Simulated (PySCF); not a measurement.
**C4H7Al (SMILES CCC#[C][AlH2]): levels of theory compared**

Aim: a comparison of 4 runs (HF/STO-3G, HF/def2-SVP, wB97X/aug-cc-pVDZ, CCSD/STO-3G) of C4H7Al. Input form: a Python script.

The results are computed with PySCF 2.14.0.

## (1) The structure to begin with

The species is C4H7Al (12 atoms), typed as a singlet with charge 0. SMILES: `CCC#[C][AlH2]`. The shape comes from GFN2-xTB, which is rough for such elements, and wasn't checked as a minimum.

Bond lengths: C1–C2 1.530 Å, C2–C3 1.450 Å, C3–C4 1.218 Å, C4–Al5 1.934 Å, C1–H6 1.088 Å, C1–H7 1.088 Å, C1–H8 1.088 Å, C2–H9 1.095 Å, C2–H10 1.095 Å, Al5–H11 1.552 Å, Al5–H12 1.552 Å. Some angles: C1–C2–C3 111.2°, C2–C3–C4 178.8°, C3–C4–Al5 178.8°, C1–C2–H9 109.9°, C1–C2–H10 109.9°, C3–C2–H9 109.0°, C3–C2–H10 108.8°, C2–C1–H6 110.2°, C2–C1–H7 110.4°, C2–C1–H8 110.4°.

## (2) Energy and forces at HF/STO-3G (run 1)

File input.py:

```python
from pyscf import gto

mol = gto.M(
    atom='''
C   -0.554560   1.091320   1.740210
C    0.739210   0.628970   1.066060
C    0.460410  -0.121220  -0.142820
C    0.201140  -0.744650  -1.156590
Al  -0.185450  -1.710270  -2.787250
H   -0.326520   1.663130   2.636920
H   -1.164770   0.234800   2.018090
H   -1.131630   1.717890   1.063630
H    1.312260  -0.001840   1.753030
H    1.355670   1.496390   0.808840
H   -1.625670  -2.092630  -3.221150
H    0.919910  -2.161890  -3.778960
''',
    max_memory=1860,
    charge=0,
    verbose=4,
    basis='sto-3g',
)

mf = mol.RHF()
mf.conv_tol = 1e-10
mf.kernel()
if not mf.converged:
    mf = mf.newton().run(mf.mo_coeff, mf.mo_occ)

etot = mf.e_tot
print('E(%s) = %.9f' % ('HF', etot))
grad = mf.nuc_grad_method().kernel()
dip = mf.dip_moment()
pop, q = mf.mulliken_pop()
```

Started as:

```bash
OMP_NUM_THREADS=1 python input.py
```

The log of the run:

```text
PySCF version 2.14.0

[... 68 lines left out ...]
converged SCF energy = -392.649948494759
[... 12 lines left out ...]
Dipole moment(X, Y, Z, Debye): -0.04690, -0.00274, -0.00770
[... 10 lines left out ...]
pop of  1 C 2pz           0.97007
pop of  2 C 1s            1.99432
pop of  2 C 2s            1.11475
pop of  2 C 2px           1.02852
pop of  2 C 2py           0.97487
pop of  2 C 2pz           0.97932
pop of  3 C 1s            1.99480
pop of  3 C 2s            1.31167
pop of  3 C 2px           0.97070
pop of  3 C 2py           1.02320
pop of  3 C 2pz           1.04695
pop of  4 Al 1s           1.99945
pop of  4 Al 2s           1.98243
pop of  4 Al 3s           0.97112
pop of  4 Al 2px          1.94433
pop of  4 Al 2py          1.92906
pop of  4 Al 2pz          1.93725
pop of  4 Al 3px          0.63347
pop of  4 Al 3py          0.21400
pop of  4 Al 3pz          0.44757
pop of  5 H 1s            0.94143
pop of  6 H 1s            0.93742
pop of  7 H 1s            0.93756
pop of  8 H 1s            0.92990
pop of  9 H 1s            0.93012
pop of  10 H 1s           1.27294
pop of  11 H 1s           1.27284
 ** Mulliken atomic charges  **
charge of    0C =     -0.16864
charge of    1C =     -0.11137
charge of    2C =     -0.09177
charge of    3C =     -0.34733
charge of    4Al =      0.94132
charge of    5H =      0.05857
charge of    6H =      0.06258
charge of    7H =      0.06244
charge of    8H =      0.07010
charge of    9H =      0.06988
charge of   10H =     -0.27294
charge of   11H =     -0.27284
```

It took 4.2 s on 1 thread of Intel Xeon at 2.70GHz, shared host; peak memory 0.12 GiB.

## (3) Energy and forces at HF/def2-SVP (run 2)

File geometry.xyz:

```xyz
12

C     -0.554560     1.091320     1.740210
C      0.739210     0.628970     1.066060
C      0.460410    -0.121220    -0.142820
C      0.201140    -0.744650    -1.156590
Al    -0.185450    -1.710270    -2.787250
H     -0.326520     1.663130     2.636920
H     -1.164770     0.234800     2.018090
H     -1.131630     1.717890     1.063630
H      1.312260    -0.001840     1.753030
H      1.355670     1.496390     0.808840
H     -1.625670    -2.092630    -3.221150
H      0.919910    -2.161890    -3.778960
```

File run.py:

```python
# CCC#[C][AlH2]
from pyscf import gto, scf

system = gto.Mole()
system.atom = 'geometry.xyz'
system.spin = 0
system.max_memory = 1860
system.verbose = 4
system.basis = 'def2-svp'
system.build()

hf = scf.RHF(system)
hf.conv_tol = 1e-10
hf.kernel()
if not hf.converged:
    hf = hf.newton().run(hf.mo_coeff, hf.mo_occ)

e_tot = hf.e_tot
print('E(%s) = %.9f' % ('HF', e_tot))
grad = hf.nuc_grad_method().kernel()
hf.analyze()
```

Started as:

```bash
OMP_NUM_THREADS=1 python run.py
```

The log of the run:

```text
PySCF version 2.14.0

[... 88 lines left out ...]
Two-electron Coulomb Energy =          356.408292475880614
[... 11 lines left out ...]
MO #9   energy= -3.20341910135392  occ= 2
[... 9 lines left out ...]
MO #19  energy= -0.484186134461324 occ= 2
[... 9 lines left out ...]
MO #29  energy= 0.224705606761273  occ= 0
[... 9 lines left out ...]
MO #39  energy= 0.485733829346318  occ= 0
[... 9 lines left out ...]
MO #49  energy= 0.758484985346464  occ= 0
[... 9 lines left out ...]
MO #59  energy= 0.94267391145873   occ= 0
[... 9 lines left out ...]
MO #69  energy= 1.43372030913521   occ= 0
[... 9 lines left out ...]
MO #79  energy= 1.87188612726101   occ= 0
[... 9 lines left out ...]
MO #89  energy= 2.23186152714065   occ= 0
[... 9 lines left out ...]
MO #99  energy= 2.79038684896096   occ= 0
[... 9 lines left out ...]
MO #109 energy= 3.78115571545627   occ= 0
[... 85 lines left out ...]
pop of  6 H 2pz           0.00013
pop of  7 H 1s            0.90399
pop of  7 H 2s            0.00832
pop of  7 H 2px           0.00061
pop of  7 H 2py           0.00057
pop of  7 H 2pz           0.00063
pop of  8 H 1s            0.88765
pop of  8 H 2s            0.00903
pop of  8 H 2px           0.00056
pop of  8 H 2py           0.00057
pop of  8 H 2pz           0.00076
pop of  9 H 1s            0.88801
pop of  9 H 2s            0.00902
pop of  9 H 2px           0.00064
pop of  9 H 2py           0.00113
pop of  9 H 2pz           0.00013
pop of  10 H 1s           1.19452
pop of  10 H 2s           0.00071
pop of  10 H 2px          0.00331
pop of  10 H 2py          0.00027
pop of  10 H 2pz          0.00040
pop of  11 H 1s           1.19427
pop of  11 H 2s           0.00070
pop of  11 H 2px          0.00197
pop of  11 H 2py          0.00036
pop of  11 H 2pz          0.00164
 ** Mulliken atomic charges  **
charge of    0C =     -0.22361
charge of    1C =     -0.13053
charge of    2C =      0.01019
charge of    3C =     -0.40161
charge of    4Al =      0.68915
charge of    5H =      0.08020
charge of    6H =      0.08599
charge of    7H =      0.08588
charge of    8H =      0.10142
charge of    9H =      0.10107
charge of   10H =     -0.19921
charge of   11H =     -0.19895
Dipole moment(X, Y, Z, Debye):  0.26143,  0.96457,  1.56951
```

Wall time 13 s (1 thread of Intel Xeon at 2.70GHz, shared host); peak memory 0.25 GiB.

Run 3 isn't shown in full; the table further down has it.

## (4) The energy at CCSD/STO-3G (run 4)

File calc.py:

```python
from pyscf import gto, scf, cc

mol = gto.Mole()
mol.atom = [
    ('C', (-0.554560, 1.091320, 1.740210)),
    ('C', (0.739210, 0.628970, 1.066060)),
    ('C', (0.460410, -0.121220, -0.142820)),
    ('C', (0.201140, -0.744650, -1.156590)),
    ('Al', (-0.185450, -1.710270, -2.787250)),
    ('H', (-0.326520, 1.663130, 2.636920)),
    ('H', (-1.164770, 0.234800, 2.018090)),
    ('H', (-1.131630, 1.717890, 1.063630)),
    ('H', (1.312260, -0.001840, 1.753030)),
    ('H', (1.355670, 1.496390, 0.808840)),
    ('H', (-1.625670, -2.092630, -3.221150)),
    ('H', (0.919910, -2.161890, -3.778960)),
]
mol.verbose = 3
mol.max_memory = 1860
mol.basis = 'sto-3g'
mol.build()

myscf = scf.RHF(mol)
myscf.conv_tol = 1e-10
myscf.kernel()
if not myscf.converged:
    myscf = myscf.newton().run(myscf.mo_coeff, myscf.mo_occ)

mycc = cc.CCSD(myscf, frozen=9)
mycc.kernel()
energy = mycc.e_tot
print('Final energy', energy)
myscf.analyze()
```

Started as:

```bash
OMP_NUM_THREADS=1 python calc.py
```

The log of the run:

```text
converged SCF energy = -392.649948494759
E(CCSD) = -392.9853640190463  E_corr = -0.3354155242877738
Final energy -392.9853640190463
**** MO energy ****
MO #1   energy= -57.8157747253597  occ= 2
MO #2   energy= -11.0599120988544  occ= 2
MO #3   energy= -11.0377852070011  occ= 2
MO #4   energy= -10.9387386702112  occ= 2
MO #5   energy= -10.8760247436363  occ= 2
MO #6   energy= -4.73839765831312  occ= 2
MO #7   energy= -2.96689393621262  occ= 2
MO #8   energy= -2.96592258461531  occ= 2
MO #9   energy= -2.96518856007932  occ= 2
MO #10  energy= -1.0132002089799   occ= 2
MO #11  energy= -0.890878622567379 occ= 2
MO #12  energy= -0.807662408493944 occ= 2
MO #13  energy= -0.602124975283642 occ= 2
MO #14  energy= -0.586370065174924 occ= 2
MO #15  energy= -0.531441933767477 occ= 2
MO #16  energy= -0.493037000123739 occ= 2
MO #17  energy= -0.474410134624037 occ= 2
MO #18  energy= -0.470560153530103 occ= 2
MO #19  energy= -0.389422510669864 occ= 2
MO #20  energy= -0.351694947953118 occ= 2
MO #21  energy= -0.282426230614067 occ= 2
MO #22  energy= -0.275135503457154 occ= 2
MO #23  energy= 0.287709093151923  occ= 0
MO #24  energy= 0.406859879068334  occ= 0
MO #25  energy= 0.432078345230184  occ= 0
MO #26  energy= 0.471879780048005  occ= 0
MO #27  energy= 0.640881820781114  occ= 0
MO #28  energy= 0.660876188286694  occ= 0
MO #29  energy= 0.683122402576931  occ= 0
MO #30  energy= 0.688653429404215  occ= 0
MO #31  energy= 0.726035307238339  occ= 0
MO #32  energy= 0.752643688213104  occ= 0
MO #33  energy= 0.774800208623725  occ= 0
MO #34  energy= 0.782368073345122  occ= 0
MO #35  energy= 0.803498032407587  occ= 0
MO #36  energy= 1.45027977451573   occ= 0
 ** Mulliken atomic charges  **
charge of    0C =     -0.09296
charge of    1C =     -0.03862
charge of    2C =     -0.07524
charge of    3C =     -0.29941
charge of    4Al =      0.77801
charge of    5H =      0.03260
charge of    6H =      0.03578
charge of    7H =      0.03567
charge of    8H =      0.04111
charge of    9H =      0.04087
charge of   10H =     -0.22892
charge of   11H =     -0.22888
Dipole moment(X, Y, Z, Debye): -0.04690, -0.00274, -0.00770
```

Run time: 2.8 s. Hardware: 1 thread of Intel Xeon at 2.70GHz, shared host; peak memory 0.12 GiB.

## (5) All runs side by side

```
run              level  integration grid      task  frozen core orbitals  energy (Eh)  dipole moment (D) of the reference  HOMO energy (eV)  LUMO energy (eV)  wall time
  1          HF/STO-3G                 –  gradient                     –  -392.649948                                0.05             -7.49              7.83      4.2 s
  2        HF/def2-SVP                 –  gradient                     –  -397.224616                                1.86            -10.14              1.26       13 s
  3  wB97X/aug-cc-pVDZ                 5  gradient                     –  -398.962743                                1.80             -9.82              0.16    5.6 min
  4        CCSD/STO-3G                 –    energy                     9  -392.985364                                0.05             -7.49              7.83      2.8 s
```

## (6) Outcome

| quantity | value |
| --- | --- |
| run 4: total energy | -392.98536 Eh |
| run 4: dipole moment (Hartree–Fock density) | 0.05 D |
| run 4: HOMO energy (Hartree–Fock orbitals) | -7.49 eV |
| run 4: LUMO energy (Hartree–Fock orbitals) | 7.83 eV |
| run 4: HOMO–LUMO gap (Hartree–Fock orbitals) | 15.32 eV |
| run 4: correlation energy (9 core orbitals frozen) | -335.4 mEh |
| run 4: T1 diagnostic | 0.004 |

In words: Among the runs that give it from their own density at one geometry, the dipole moment runs from 0.05 D (HF/STO-3G) to 1.86 D (HF/def2-SVP). Basis or surroundings differ between these two runs. Among the runs that give it from their own density at one geometry, the HOMO–LUMO gap runs from 9.98 eV (wB97X/aug-cc-pVDZ) to 15.32 eV (HF/STO-3G). All runs together took 5.9 min, the longest 5.6 min.
